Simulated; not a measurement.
# RbOsRu: a trial structure relaxed, part 3 of 3

The task: take a trial cell of RbOsRu to zero force and stress.

DFT PBE, scalar-relativistic, plane waves, PAW. The steps go on from the part before.

### 4 Spin check on a coarse mesh

The input, input.yaml:

```yaml
crystal:
  lattice:
    - [3.9886511133, -2.598e-07, 0.0]
    - [-1.9943253316, 3.4542733209, 0.0]
    - [0.0, 0.0, 31.3367152]
  atoms:
    - { symbol: Rb, position: [0.0, 0.0, 0.2281648165] }
    - { symbol: Ru, position: [0.3333333333, 0.6666666667, 0.3248239187], spin: 1.0 }
    - { symbol: Os, position: [0.6666666667, 0.3333333333, 0.3090033366], spin: 1.0 }
  periodic: [true, true, false]
basis:
  ecutwfc: 420
kpoints:
  mp_grid: { grid: [6, 6, 1] }
hamiltonian:
  xc: pbe
scf:
  occupations: { method: gaussian, width: 0.1 }
  lower_state_search: "off"
output:
  forces: true
  stress: true
  eigenvalues: true
  populations: true
magnetization:
  spin_polarized: true
```

Launch:

```
> dft run input.yaml --threads 1 --pin off --max-ram 2560MiB --backend cpu --events-out ev --progress --plain --runs-dir out
```

The log of the run, shortened:

```text
[...]
SCF converged after 28 iterations
Magnetization: -0.0000 μB (20.5000 up, 20.5000 down)
Absolute magnetization: 0.0000 μB (∫|ρ↑−ρ↓|, with the PAW one-centre terms)
Spin contamination: 0.0000 ħ² per cell (⟨S²⟩ above its minimum at these occupations)
[...]
        0.015065      -0.000000       0.000000
       -0.000000       0.015065       0.000000
        0.000000       0.000000       0.000000
  P = ½ c Tr σ = 0.0151 N/m
--- Band table (eV; the first three rows and the last of 14) ---
[...]
  ° read free of the cell's end (the report's vacuum.weakly_bound_levels)
--- Löwdin populations: 3 sites ---
  site symbol       q [e]    m [muB]
     0     Rb      8.5440    -0.0000
     1     Ru     16.1283    -0.0000
     2     Os     16.0256     0.0000
  spilling = 0.007369 (of n_electrons = 41.000000)
```

Wall time 53 s (1 thread of Intel Xeon at 2.70GHz, shared host); peak memory 0.64 GiB.

Per atom:

| atom | Löwdin electrons |
| --- | --- |
| Rb1 | 8.54 |
| Ru2 | 16.13 |
| Os3 | 16.03 |

The Löwdin counts miss 0.30 of the 41 electrons, which the atomic orbitals do not span, so they are no charges.

The same cell is solved with trial moments on Os and Ru. The largest site moment that stays is 0.00 μB and the cell's total 0.00 μB. The workflow keeps spin only above 0.25 μB on a site, so the next run goes without spin.

### 5 Final relaxation

The end of the coarse run is the new start.

The input, input.yaml:

```yaml
crystal:
  lattice:
    - [3.9886511133, -2.598e-07, 0.0]
    - [-1.9943253316, 3.4542733209, 0.0]
    - [0.0, 0.0, 31.3367152]
  atoms:
    - { symbol: Rb, position: [0.0, 0.0, 0.2281648165] }
    - { symbol: Ru, position: [0.3333333333, 0.6666666667, 0.3248239187] }
    - { symbol: Os, position: [0.6666666667, 0.3333333333, 0.3090033366] }
  periodic: [true, true, false]
basis:
  ecutwfc: 420
kpoints:
  mp_grid: { grid: [12, 12, 1] }
hamiltonian:
  xc: pbe
scf:
  occupations: { method: gaussian, width: 0.1 }
output:
  forces: true
  stress: true
  eigenvalues: true
  write_density: true
  write_potential: true
  elf: true
  volumetric_format: npy
relax:
  adjacent_minimum: "off"
  f_tol: 0.01
  max_steps: 80
  cell: { stress_2d_tol: 0.02 }
```

Launch:

```
> dft run input.yaml --threads 1 --pin off --max-ram 2560MiB --backend cpu --events-out ev --progress --plain --runs-dir out
```

The log of the run, shortened:

```text
Warning: RAYON_NUM_THREADS=1 ignored (pool sized by the plan → 1); use --threads N
[...]
Pseudopotentials: kind: paw
Pseudopotential: Rb, paw, valence charge 9, recommended cutoff 420 eV (normal), Rb.paw
Pseudopotential: Ru, paw, valence charge 16, recommended cutoff 420 eV (normal), Ru.paw
Pseudopotential: Os, paw, valence charge 16, recommended cutoff 420 eV (normal), Os.paw
Functional definition: PBE
[...]
Crystal: 3 atoms, lattice volume = 431.754 Å³
[...]
  cell:  # Å, volume = 432.6173 Å³
    - [3.992637649032511, -2.6009237296240325e-7, -2.66915013296973e-129]
    - [-1.9963185992696533, 3.457725762214519, -4.690924467658641e-130]
    - [-2.097009726294807e-128, -1.636263472361391e-128, 31.3367152]
  atoms:
    - { symbol: Rb, position: [-1.6740993743073295e-34, -5.869762181942195e-34, 0.2290533675103766] }
    - { symbol: Ru, position: [0.3333333333333333, 0.6666666666666664, 0.32440998924297376] }
    - { symbol: Os, position: [0.6666666666666665, 0.33333333333333326, 0.3085287150466495] }
```

It took 2 min on 1 thread of Intel Xeon at 2.70GHz, shared host; peak memory 0.66 GiB.

The steps of the relaxation:

| step | energy from step 1 (eV/cell) | largest force component (eV/Å) | area (Å²) |
| --- | --- | --- | --- |
| 1 | 0.0000 | 0.0803 | 13.778 |
| 2 | -0.0016 | 0.0277 | 13.802 |
| 3 | -0.0017 | 0.0038 | 13.805 |
| 4 | -0.0018 | 0.0038 | 13.805 |

Step 1 is the start. The plane-wave basis is chosen anew at step 4, where the geometry repeats and the energy can jump.

|  | before | after |
| --- | --- | --- |
| a (Å) | 3.989 | 3.993 |
| b (Å) | 3.989 | 3.993 |
| γ (°) | 120.0 | 120.0 |
| area (Å²/atom) | 4.59 | 4.60 |
| thickness between outermost nuclei (Å) | 3.03 | 2.99 |
| shortest distance (Å) | 2.356 | 2.358 |
| layer group | p3m1 (No. 69) | p3m1 (No. 69) |

Density in a lattice plane of the grid's cell (edges 3.99 and 31.34 Å, at 0.333 of the third edge), which holds Os.

Values in e/Å³, 12 rows by 6 columns:
```
0.00 0.00 0.00 0.00 0.00 0.00
0.00 0.00 0.00 0.00 0.00 0.00
0.00 0.00 0.00 0.00 0.00 0.00
0.00 0.00 0.00 0.00 0.00 0.00
0.00 0.00 0.00 0.00 0.00 0.00
0.00 0.00 0.00 0.00 0.00 0.00
0.00 0.00 0.00 0.00 0.00 0.00
0.29 0.29 0.29 0.73 2.28 0.75
0.09 0.15 0.09 0.08 0.09 0.08
0.01 0.01 0.01 0.01 0.01 0.01
0.00 0.00 0.00 0.00 0.00 0.00
0.00 0.00 0.00 0.00 0.00 0.00
```
Columns run along the first of these edges and rows up along the second, over one cell in 6 and 12 even steps from the bottom left corner. Atoms in the plane (fractional): Os at (0.67, 0.31).

ELF in the same plane.

Values, 12 rows by 6 columns:
```
0.00 0.00 0.00 0.00 0.00 0.00
0.00 0.00 0.00 0.00 0.00 0.00
0.00 0.00 0.00 0.00 0.00 0.00
0.00 0.00 0.00 0.00 0.00 0.00
0.00 0.00 0.00 0.00 0.00 0.00
0.00 0.00 0.00 0.00 0.00 0.00
0.01 0.01 0.01 0.00 0.00 0.00
0.34 0.17 0.33 0.34 0.59 0.35
0.10 0.25 0.09 0.23 0.59 0.24
0.07 0.05 0.07 0.18 0.31 0.18
0.10 0.10 0.10 0.10 0.10 0.10
0.00 0.00 0.00 0.00 0.00 0.00
```
Columns run along the first of these edges and rows up along the second, over one cell in 6 and 12 even steps from the bottom left corner. Atoms in the plane (fractional): Os at (0.67, 0.31).

Both are smooth fields of the valence electrons: close to the nuclei they are not physical.

Outside the cores ELF peaks at 0.64 beside Os, off the lines to its neighbours, 1.7 Å from Os; 0.47 outside the outer layer, 1.4 Å from Ru.

### 6 Outcome

What follows sums up all 3 parts. Changes of volume or cell count from the first structure of part 1.

| quantity | value |
| --- | --- |
| symmetry at the end (tolerance 0.05 Å) | layer group p3m1 (No. 69) |
| relaxed cell | a = 3.993 Å, b = 3.993 Å, γ = 120.0° |
| area | 4.60 Å²/atom |
| thickness between outermost nuclei | 2.99 Å |
| energy over the elements | +1.42 eV/atom |
| gap on the mesh | none (metal) |

The layer group p3m1 (No. 69) is kept, and the area per atom shrinks by 34.1 % from the first guess. With a positive formation energy it can't be a ground state. No finished test with a distortion of lower symmetry is shown, so the end may be a saddle point. The runs treat Os without spin-orbit coupling. Other magnetic orders were not searched. The last relaxation has no spin, and with this many d or unpaired electrons a magnetic state may lie lower.
